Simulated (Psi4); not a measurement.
# B3LYP/6-31G(d) (spherical functions, sweep point 5) run of NBrO (nitrosyl bromide)

Aim: the vertical ionisation energy of NBrO (nitrosyl bromide) at B3LYP/6-31G* (spherical functions, sweep point 5), from 2 runs. 

The results are computed with Psi4 1.11.

4 further runs of the same task are left out: 4 set aside as unsound or not needed.

### 1 The structure to begin with

The species is NBrO (3 atoms), meant as a singlet with charge 0. SMILES: `O=NBr`. Geometry: relaxed at GFN2-xTB.

Bond lengths: O1–N2 1.157 Å, N2–Br3 1.983 Å. Angles: O1–N2–Br3 116.9°.

### 2 The energy at B3LYP/6-31G(d) (spherical functions, sweep point 5)

brno.in reads:

```
memory 1600 MB

molecule geom {
  O      1.77770316    -1.20664682     0.84816578
  N     -0.14127593    -1.09995289    -0.19558665
  Br    -1.63642723     2.30659971    -0.65257912
  units au
  symmetry c1
}

set globals {
  basis                6-31G*
  puream               true
  scf_type             pk
  dft_radial_points    75
  dft_spherical_points 302
}

E, wfn = energy("b3lyp", return_wfn=True)
```

On the command line:

```
psi4 brno.in brno.out -n 1
```

brno.out:

```text
[...]
  Running in c1 symmetry.
[...]
  Nuclear repulsion =  145.618835837155189
[...]
  Multiplicity = 1
[...]
  Nalpha       = 25
  Nbeta        = 25
[...]
    Number of basis functions: 60
[...]
   @RKS iter   1: -2703.42663013020092   -1.44538e+00   2.47925e-02 ADIIS/DIIS
[...]
   @RKS iter  10: -2703.76244776171097   -3.62907e-08   5.86424e-07 DIIS
[...]
    Orbital Energies [Eh]
    ---------------------
    Doubly Occupied:
       1A   -482.826367     2A    -62.522522     3A    -56.341346
       4A    -56.338765     5A    -56.337893     6A    -19.302500
       7A    -14.547778     8A     -8.719621     9A     -6.548261
      10A     -6.538713    11A     -6.535872    12A     -2.642658
      13A     -2.640440    14A     -2.638239    15A     -2.630720
      16A     -2.630577    17A     -1.275780    18A     -0.819705
      19A     -0.687224    20A     -0.549636    21A     -0.540476
      22A     -0.524521    23A     -0.313220    24A     -0.304840
      25A     -0.285785
[...]
  @RKS Final Energy: -2703.76244776171097
   => Energetics <=
    Nuclear Repulsion Energy =            145.6188358371551885
    One-Electron Energy =               -4048.2534280918953300
    Two-Electron Energy =                1284.7174086309100858
    DFT Exchange-Correlation Energy =     -85.8452641378809034
    Empirical Dispersion Energy =           0.0000000000000000
    VV10 Nonlocal Energy =                  0.0000000000000000
    Total Energy =                      -2703.7624477617109733
[...]
 Multipole Moments:
 ------------------------------------------------------------------------------------
     Multipole            Electronic (a.u.)      Nuclear  (a.u.)        Total (a.u.)
 ------------------------------------------------------------------------------------
 L = 1.  Multiply by 2.5417464519 to convert [e a0] to [Debye]
 Dipole X            :         -3.1090351            3.3163289            0.2072938
 Dipole Y            :          3.9979350           -4.2751140           -0.2771790
 Dipole Z            :         -0.0000000           -0.0000000           -0.0000000
 Magnitude           :                                                    0.3461198
[...]
```

It took 2.9 s on 1 thread of AMD EPYC 9R14 (Zen 4), shared host; peak memory 0.32 GiB.

### 3 The doublet cation, same level

input.inp reads:

```
memory 1600 mb

molecule m {
  1 2
  O      1.77770316    -1.20664682     0.84816578
  N     -0.14127593    -1.09995289    -0.19558665
  Br    -1.63642723     2.30659971    -0.65257912
  units bohr
  symmetry c1
}

set {
  basis                6-31G*
  reference            uks
  puream               true
  scf_type             pk
  dft_radial_points    75
  dft_spherical_points 302
  maxiter              150
}

E, wfn = energy('b3lyp', return_wfn=True)
print_variables()
```

On the command line:

```
psi4 -n 1 input.inp input.out
```

input.out:

```text
[...]
  Running in c1 symmetry.
[...]
  Nuclear repulsion =  145.618835837155189
[...]
  Multiplicity = 2
[...]
  Nalpha       = 25
  Nbeta        = 24
[...]
    Number of basis functions: 60
[...]
   @UKS iter   1: -2703.06209582814472   -1.08085e+00   2.40997e-02 DIIS/ADIIS
[...]
   @UKS iter  15: -2703.36903126713287   -4.96716e-08   6.04957e-07 DIIS
[...]
   @S^2 Observed:                7.695407365E-01
[...]
    Orbital Energies [Eh]
    ---------------------
    Alpha Occupied:
       1A   -483.157118     2A    -62.850657     3A    -56.672996
       4A    -56.665782     5A    -56.665350     6A    -19.639124
       7A    -14.874914     8A     -9.047049     9A     -6.883869
      10A     -6.861228    11A     -6.860006    12A     -2.975567
      13A     -2.969920    14A     -2.969036    15A     -2.951806
      16A     -2.951793    17A     -1.590863    18A     -1.135207
      19A     -0.996323    20A     -0.865981    21A     -0.840490
      22A     -0.840025    23A     -0.614948    24A     -0.601223
      25A     -0.598540
    Alpha Virtual:
[...]
  @UKS Final Energy: -2703.36903126713287
   => Energetics <=
    Nuclear Repulsion Energy =            145.6188358371551885
    One-Electron Energy =               -4032.4301503361793948
    Two-Electron Energy =                1268.9699779105972084
    DFT Exchange-Correlation Energy =     -85.5276946787059700
    Empirical Dispersion Energy =           0.0000000000000000
    VV10 Nonlocal Energy =                  0.0000000000000000
    Total Energy =                      -2703.3690312671328684
[...]
 Multipole Moments:
 ------------------------------------------------------------------------------------
     Multipole            Electronic (a.u.)      Nuclear  (a.u.)        Total (a.u.)
 ------------------------------------------------------------------------------------
 L = 1.  Multiply by 2.5417464519 to convert [e a0] to [Debye]
 Dipole X            :         -2.7970082            3.3163289            0.5193207
 Dipole Y            :          3.6198969           -4.2751140           -0.6552171
 Dipole Z            :          0.0000000           -0.0000000            0.0000000
 Magnitude           :                                                    0.8360642
[...]
```

Run time: 4.2 s. Hardware: 1 thread of AMD EPYC 9R14 (Zen 4), shared host; peak memory 0.32 GiB.

### 4 Summary of results

Level: B3LYP/6-31G* (spherical functions, sweep point 5).

| quantity | value |
| --- | --- |
| singlet NBrO: total energy | -2703.76245 Eh |
| singlet NBrO: dipole moment | 0.88 D |
| singlet NBrO: HOMO energy | -7.78 eV |
| singlet NBrO: LUMO energy | -3.69 eV |
| singlet NBrO: HOMO–LUMO gap | 4.09 eV |
| doublet cation: total energy | -2703.36903 Eh |
| doublet cation: HOMO energy (highest over α and β) | -15.88 eV |
| doublet cation: LUMO energy (lowest over α and β) | -13.64 eV |
| doublet cation: ⟨S²⟩ | 0.770 |
| vertical ionisation energy (to the doublet cation) | 10.705 eV |

The vertical ionisation energy comes to 10.71 eV (1033 kJ/mol). The negative HOMO energy of the first species, 7.78 eV, lies 2.93 eV below that difference.
